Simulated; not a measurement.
# CCSD/cc-pVDZ run of C4H7NO (2-methyloxazoline)

What is the electronic atomisation energy of C4H7NO (2-methyloxazoline) at CCSD/cc-pVDZ? 

Program for the calculation: unnamed code.

65 further runs of the same task are left out: 65 set aside as unsound or not needed. Runs told in other sessions of the task aren't counted.

## 1. The molecule

C4H7NO: 13 atoms, total charge 0, spin state singlet. As SMILES, `CC1=NCCO1`. The coordinates come from a PBE0-D4/def2-TZVP relaxation.

Bond lengths: C1–C2 1.480 Å, C2–N3 1.265 Å, N3–C4 1.458 Å, C4–C5 1.539 Å, C2–O6 1.357 Å, C5–O6 1.435 Å, C1–H7 1.087 Å, C1–H8 1.092 Å, C1–H9 1.092 Å, C4–H10 1.093 Å, C4–H11 1.093 Å, C5–H12 1.092 Å, C5–H13 1.092 Å. Some angles: C1–C2–N3 126.6°, C1–C2–O6 114.9°, N3–C2–O6 118.5°, C2–N3–C4 106.8°, N3–C4–C5 104.8°, C4–C5–O6 103.8°, C2–O6–C5 106.1°, C2–C1–H7 109.6°, C2–C1–H8 110.1°, C2–C1–H9 110.1°.

## 2. A single-point energy at CCSD/cc-pVDZ

Input file input.yaml:

```yaml
crystal:
  periodic: [false, false, false]
  atoms:
    - {symbol: C, position_ang: [-1.359820, -0.816450, 1.439010]}
    - {symbol: C, position_ang: [-0.377510, -0.344290, 0.437550]}
    - {symbol: "N", position_ang: [0.524080, -1.035830, -0.117470]}
    - {symbol: C, position_ang: [1.239190, -0.145560, -1.023300]}
    - {symbol: C, position_ang: [0.543370, 1.217660, -0.863660]}
    - {symbol: O, position_ang: [-0.484280, 0.966720, 0.105630]}
    - {symbol: H, position_ang: [-1.197090, -1.872220, 1.640680]}
    - {symbol: H, position_ang: [-2.375960, -0.662720, 1.069020]}
    - {symbol: H, position_ang: [-1.258220, -0.243200, 2.363190]}
    - {symbol: H, position_ang: [2.297590, -0.110470, -0.751630]}
    - {symbol: H, position_ang: [1.180300, -0.529250, -2.045330]}
    - {symbol: H, position_ang: [0.070050, 1.576310, -1.779680]}
    - {symbol: H, position_ang: [1.198290, 1.999320, -0.474030]}
basis:
  gaussian:
    orbitals: cc-pVDZ
correlation:
  method: ccsd
  frozen_orbitals: {C: 1, H: 0, "N": 1, O: 1}
accuracy: high
scf:
  omitted_lower_state_checks: [cluster_reference, increment]
```

On the command line:

```bash
$ dft run input.yaml --threads 1 --pin off --max-ram 3480MiB --events-out events.jsonl --progress --plain --runs-dir runs
```

Log:

```text
Warning: RAYON_NUM_THREADS=1 ignored (pool sized by the plan → 1); use --threads N
Functional definition: HF
  name "HF"
  exchange = exact_x
  correlation = 0
these checks for a lower state are left out or cut short: cluster_reference, increment
2940 factors; integrals over basis functions are off by at most 3.4e-9 eV
mean field evaluation 1: about -7748.1261 eV, gradient 3.5e1 eV
mean field evaluation 2: about -7748.4325 eV, gradient 3.5e1 eV
mean field evaluation 4: about -7751.6746 eV, gradient 5.0e0 eV
mean field evaluation 8: about -7751.7565 eV, gradient 2.1e-1 eV
mean field evaluation 16: about -7751.7567 eV, gradient 6.9e-9 eV
mean field -7751.75671996 eV, -284.8718051292 hartree, gradient 6.9e-9 eV, S^2 0.000000; 0 other end points of the search recorded, 0 dependent functions left out
6 core orbitals not correlated: weight in the atoms' cores, before any rotation towards them, 1.000 or more for the frozen orbitals, at most 0.000 for the correlated occupied ones
reference -7751.75671996 eV, -284.8718051292 hartree; 17, 17 occupied and 96, 96 virtual orbitals, 2940 factors
second order -24.10920825 eV of doubles, -0.00000000 eV of singles
cycle   1  -24.64061752 eV  change   -5.3e-1 eV  update   1.1e-1
cycle   2  -25.29627244 eV  change   -6.6e-1 eV  update   3.4e-2
cycle   3  -25.46049924 eV  change   -1.6e-1 eV  update   1.8e-2
cycle   4  -25.45495858 eV  change    5.5e-3 eV  update   4.3e-3
cycle   5  -25.45475993 eV  change    2.0e-4 eV  update   1.9e-3
cycle   6  -25.45544557 eV  change   -6.9e-4 eV  update   5.6e-4
cycle   7  -25.45497639 eV  change    4.7e-4 eV  update   2.1e-4
cycle   8  -25.45489384 eV  change    8.3e-5 eV  update   7.1e-5
cycle   9  -25.45490948 eV  change   -1.6e-5 eV  update   2.9e-5
cycle  10  -25.45489348 eV  change    1.6e-5 eV  update   1.2e-5
cycle  11  -25.45490036 eV  change   -6.9e-6 eV  update   4.9e-6
cycle  12  -25.45490276 eV  change   -2.4e-6 eV  update   1.5e-6
cycle  13  -25.45490410 eV  change   -1.3e-6 eV  update   4.5e-7
cycle  14  -25.45490441 eV  change   -3.1e-7 eV  update   1.4e-7
cycle  15  -25.45490436 eV  change    4.8e-8 eV  update   5.8e-8
cycle  16  -25.45490433 eV  change    2.6e-8 eV  update   3.4e-8
cycle  17  -25.45490530 eV  change   -9.7e-7 eV  update   1.3e-7
cycle  18  -25.45490535 eV  change   -5.1e-8 eV  update   2.7e-8
cycle  19  -25.45490539 eV  change   -4.2e-8 eV  update   7.1e-9
cycle  20  -25.45490539 eV  change   -4.8e-9 eV  update   2.3e-9
cycle  21  -25.45490539 eV  change   -1.4e-9 eV  update  7.1e-10
Total energy: -7777.21162536 eV, -285.8072556485 hartree
Checks for a lower state left out: cluster_reference, increment
```

Wall time 56 s (1 thread of Arm Neoverse V2, shared host); peak memory 1.4 GiB.

## 3. The C atom

Input file job.yaml:

```yaml
crystal:
  periodic: [false, false, false]
  atoms:
    - {symbol: C, position_ang: [0.000000, 0.000000, 0.000000]}
basis:
  gaussian: {orbitals: cc-pVDZ}
magnetization: {spin_polarized: true, initial_magnetization: 2}
correlation: {method: ccsd, frozen_orbitals: {C: 1}}
accuracy: high
scf: {omitted_lower_state_checks: [cluster_reference, increment]}
```

Run the same way, it converges to -37.75945 Eh (log not shown).

## 4. The H atom: the energy at UHF/cc-pVDZ

Input file input.yaml:

```yaml
crystal:
  periodic: [false, false, false]
  atoms:
    - {symbol: H, position_ang: [0.000000, 0.000000, 0.000000]}
basis:
  gaussian: {orbitals: cc-pVDZ}
magnetization: {spin_polarized: true, initial_magnetization: 1}
hamiltonian: {xc: hf}
accuracy: high
```

Run the same way, it converges to -0.49928 Eh (log not shown).

## 5. The N atom

Input file in.yaml:

```yaml
basis:
  gaussian: {orbitals: cc-pVDZ}
crystal:
  periodic: [false, false, false]
  atoms:
    - {symbol: N, position_ang: [0.000000, 0.000000, 0.000000]}
magnetization: {spin_polarized: true, initial_magnetization: 3}
correlation: {method: ccsd, frozen_orbitals: {"N": 1}}
accuracy: high
scf: {omitted_lower_state_checks: [cluster_reference, increment]}
```

Run the same way, it converges to -54.47787 Eh (log not shown).

## 6. The O atom, same level

Input file in.yaml:

```yaml
crystal:
  periodic: [false, false, false]
  atoms:
    - {symbol: O, position_ang: [0.000000, 0.000000, 0.000000]}
basis:
  gaussian: {orbitals: cc-pVDZ}
magnetization: {spin_polarized: true, initial_magnetization: 2}
scf: {omitted_lower_state_checks: [cluster_reference, increment]}
correlation: {method: ccsd, frozen_orbitals: {O: 1}}
accuracy: high
```

On the command line:

```bash
$ dft run in.yaml --threads 1 --pin off --max-ram 3480MiB --events-out events.jsonl --progress --plain --runs-dir runs
```

Log:

```text
Warning: RAYON_NUM_THREADS=1 ignored (pool sized by the plan → 1); use --threads N
[... 4 set-up lines as earlier in the session ...]
these checks for a lower state are left out or cut short: cluster_reference, increment
96 factors; integrals over basis functions are off by at most 1.3e-9 eV
mean field evaluation 1: about -2034.9853 eV, gradient 7.1e0 eV
mean field evaluation 2: about -2034.9858 eV, gradient 7.1e0 eV
mean field evaluation 4: about -2035.1955 eV, gradient 6.2e-1 eV
mean field evaluation 8: about -2035.1985 eV, gradient 5.1e-4 eV
mean field evaluation 16: about -2035.1985 eV, gradient 5.5e-3 eV
mean field evaluation 32: about -2035.1985 eV, gradient 5.7e-9 eV
mean field -2035.19851879 eV, -74.7921660583 hartree, gradient 5.7e-9 eV, S^2 2.004367; 3 other end points of the search recorded, 0 dependent functions left out
1 core orbitals not correlated: weight in the atoms' cores, before any rotation towards them, 1.000 or more for the frozen orbitals, at most 0.000 for the correlated occupied ones
reference -2035.19851879 eV, -74.7921660583 hartree; 4, 2 occupied and 9, 11 virtual orbitals, 96 factors
second order -2.77462262 eV of doubles, -0.00000000 eV of singles
cycle   1  -3.10602904 eV  change   -3.3e-1 eV  update   2.3e-2
cycle   2  -3.18036472 eV  change   -7.4e-2 eV  update   6.9e-3
cycle   3  -3.18447679 eV  change   -4.1e-3 eV  update   1.9e-3
cycle   4  -3.18464009 eV  change   -1.6e-4 eV  update   5.9e-4
cycle   5  -3.18465548 eV  change   -1.5e-5 eV  update   8.6e-5
cycle   6  -3.18467624 eV  change   -2.1e-5 eV  update   9.7e-6
cycle   7  -3.18467223 eV  change    4.0e-6 eV  update   1.4e-6
cycle   8  -3.18467268 eV  change   -4.5e-7 eV  update   2.8e-7
cycle   9  -3.18467266 eV  change    1.9e-8 eV  update   5.6e-8
cycle  10  -3.18467266 eV  change   -2.5e-9 eV  update   1.1e-8
cycle  11  -3.18467265 eV  change    9.9e-9 eV  update   4.5e-9
cycle  12  -3.18467266 eV  change   -9.9e-9 eV  update   9.6e-9
cycle  13  -3.18467266 eV  change    3.5e-9 eV  update   2.5e-9
cycle  14  -3.18467266 eV  change  -8.5e-10 eV  update  4.0e-10
cycle  15  -3.18467266 eV  change   5.2e-11 eV  update  8.0e-11
Total energy: -2038.38319144 eV, -74.9092006198 hartree
Checks for a lower state left out: cluster_reference, increment
```

Run time: 0.18 s. Hardware: 1 thread of Arm Neoverse V2, shared host.

## 7. What came out

At CCSD/cc-pVDZ, 6 core orbitals frozen:

| quantity | value |
| --- | --- |
| molecule: total energy | -285.80726 Eh |
| molecule: correlation energy (6 core orbitals frozen) | -935.5 mEh |
| molecule: T1 diagnostic | 0.012 |
| C atom: total energy | -37.75945 Eh |
| C atom: correlation energy (1 core orbital frozen) | -72.9 mEh |
| C atom: ⟨S²⟩ of the reference determinant | 2.006 |
| C atom: T1 diagnostic | 0.007 |
| H atom: total energy | -0.49928 Eh |
| H atom: ⟨S²⟩ | 0.750 |
| N atom: total energy | -54.47787 Eh |
| N atom: correlation energy (1 core orbital frozen) | -86.8 mEh |
| N atom: ⟨S²⟩ of the reference determinant | 3.754 |
| N atom: T1 diagnostic | 0.004 |
| O atom: total energy | -74.90920 Eh |
| O atom: correlation energy (1 core orbital frozen) | -117.0 mEh |
| O atom: ⟨S²⟩ of the reference determinant | 2.004 |
| O atom: T1 diagnostic | 0.003 |
| electronic atomisation energy | 51.360 eV |

In words: Taking the molecule apart into free atoms costs 51.36 eV (4955 kJ/mol), before zero-point energy and without spin-orbit coupling.
